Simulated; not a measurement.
**Nb3Si: stress in a strained cell**

Aim: deform Nb3Si (equal xx and yy strain of -2 %) and compute stress, forces and field gradients with LAPW, PAW and all-electron datasets made for the crystal.

Method: DFT LDA, scalar-relativistic.

## Step 1: Starting point

Symmetry: Pm-3m, No. 221, cubic system. The conventional cell has a = 4.220 Å, b = 4.220 Å, c = 4.220 Å, α = 90.00°, β = 90.00°, γ = 90.00°. Around Nb (site symmetry 4/mmm) lie 8 Nb at 2.98 Å and 4 Si at 2.98 Å. Around Si (site symmetry m-3m) lie 12 Nb at 2.98 Å.

Structure file:

```xyz
4
Lattice="4.2200 0.0000 0.0000 0.0000 4.2200 0.0000 0.0000 0.0000 4.2200" Properties=species:S:1:pos:R:3 pbc="T T T"
Nb    0.0000    2.1100    2.1100
Nb    2.1100    0.0000    2.1100
Nb    2.1100    2.1100    0.0000
Si    0.0000    0.0000    0.0000
```

Atoms are numbered in the order of the input: Nb1, Nb2, Nb3, Si4.

## Step 2: The deformed structure

Space group Pm-3m before, P4/mmm after.

## Step 3: LAPW, all electrons

input.yaml

```yaml
crystal:
  lattice:
    - [4.1356, 0.0, 0.0]
    - [0.0, 4.1356, 0.0]
    - [0.0, 0.0, 4.22]
  atoms:
    - { symbol: Nb, position: [0.0, 0.5, 0.5] }
    - { symbol: Nb, position: [0.5, 0.0, 0.5] }
    - { symbol: Nb, position: [0.5, 0.5, 0.0] }
    - { symbol: Si, position: [0.0, 0.0, 0.0] }
kpoints:
  mp_grid: { grid: [8, 8, 8] }
  band_path:
    path:
      - [0.0, 0.0, 0.0]
      - [0.0, 0.5, 0.0]
      - [0.5, 0.5, 0.0]
      - [0.0, 0.0, 0.0]
      - [0.0, 0.0, 0.5]
      - [0.0, 0.5, 0.5]
      - [0.5, 0.5, 0.5]
      - [0.0, 0.0, 0.5]
      - [0.0, 0.5, 0.0]
    npoints: 5
scf:
  occupations: { method: fermi_dirac, width: 0.05 }
hamiltonian:
  xc: lda
  pseudopotentials: { kind: all_electron, lapw: { basis_error: 0.001 } }
output:
  forces: true
  stress: true
  eigenvalues: true
```

The run is started by

```
dft run input.yaml --threads 1 --pin off --max-ram 4096MiB --backend cpu --events-out ev --progress --plain --runs-dir out
```

## Step 4: Frozen-core PAW

input.yaml

```yaml
crystal:
  lattice:
    - [4.1356, 0.0, 0.0]
    - [0.0, 4.1356, 0.0]
    - [0.0, 0.0, 4.22]
  atoms:
    - { symbol: Nb, position: [0.0, 0.5, 0.5] }
    - { symbol: Nb, position: [0.5, 0.0, 0.5] }
    - { symbol: Nb, position: [0.5, 0.5, 0.0] }
    - { symbol: Si, position: [0.0, 0.0, 0.0] }
kpoints:
  mp_grid: { grid: [8, 8, 8] }
scf:
  occupations: { method: fermi_dirac, width: 0.05 }
hamiltonian:
  xc: lda
  pseudopotentials: { kind: paw }
output:
  forces: true
  stress: true
  eigenvalues: true
  efg: { contact_densities: true }
  write_density: true
  write_potential: true
  elf: true
  volumetric_format: npy
```

## Step 5: All-electron PAW on datasets made for the crystal

Changes to input.yaml since step 4:

```diff
@@ -16,3 +16,3 @@
   xc: lda
-  pseudopotentials: { kind: paw }
+  pseudopotentials: { kind: all_electron, datasets: crystal }
 output:
@@ -22,5 +22 @@
   efg: { contact_densities: true }
-  write_density: true
-  write_potential: true
-  elf: true
-  volumetric_format: npy
```

(Steps that only read results are left out.)

What does the calculation give? Wanted: pressure; largest shear or deviatoric stress.

**Answer**, as computed:

| quantity | value |
| --- | --- |
| pressure | LAPW -18.53, PAW -18.52, crystal datasets -18.52 GPa |
| largest shear or deviatoric stress (LAPW) | 1.21 GPa |

What this shows: The largest part of the stress beyond the pressure is 1.21 GPa in size, in the zz component; the atoms are carried along and not relaxed. No run of the undeformed cell stands beside it, so pressure and stress hold what the given cell had before the change, as far as its symmetry allows. PAW: stress within 0.01 GPa of LAPW. Crystal datasets: stress within 0.01 GPa of LAPW.

Run times: 3 timed runs behind this (inputs of 4 atoms) needed 5 to 43 s of wall time each, on one thread of Intel Xeon 6975P-C (Granite Rapids). The hosts were shared, and the program was a development build.
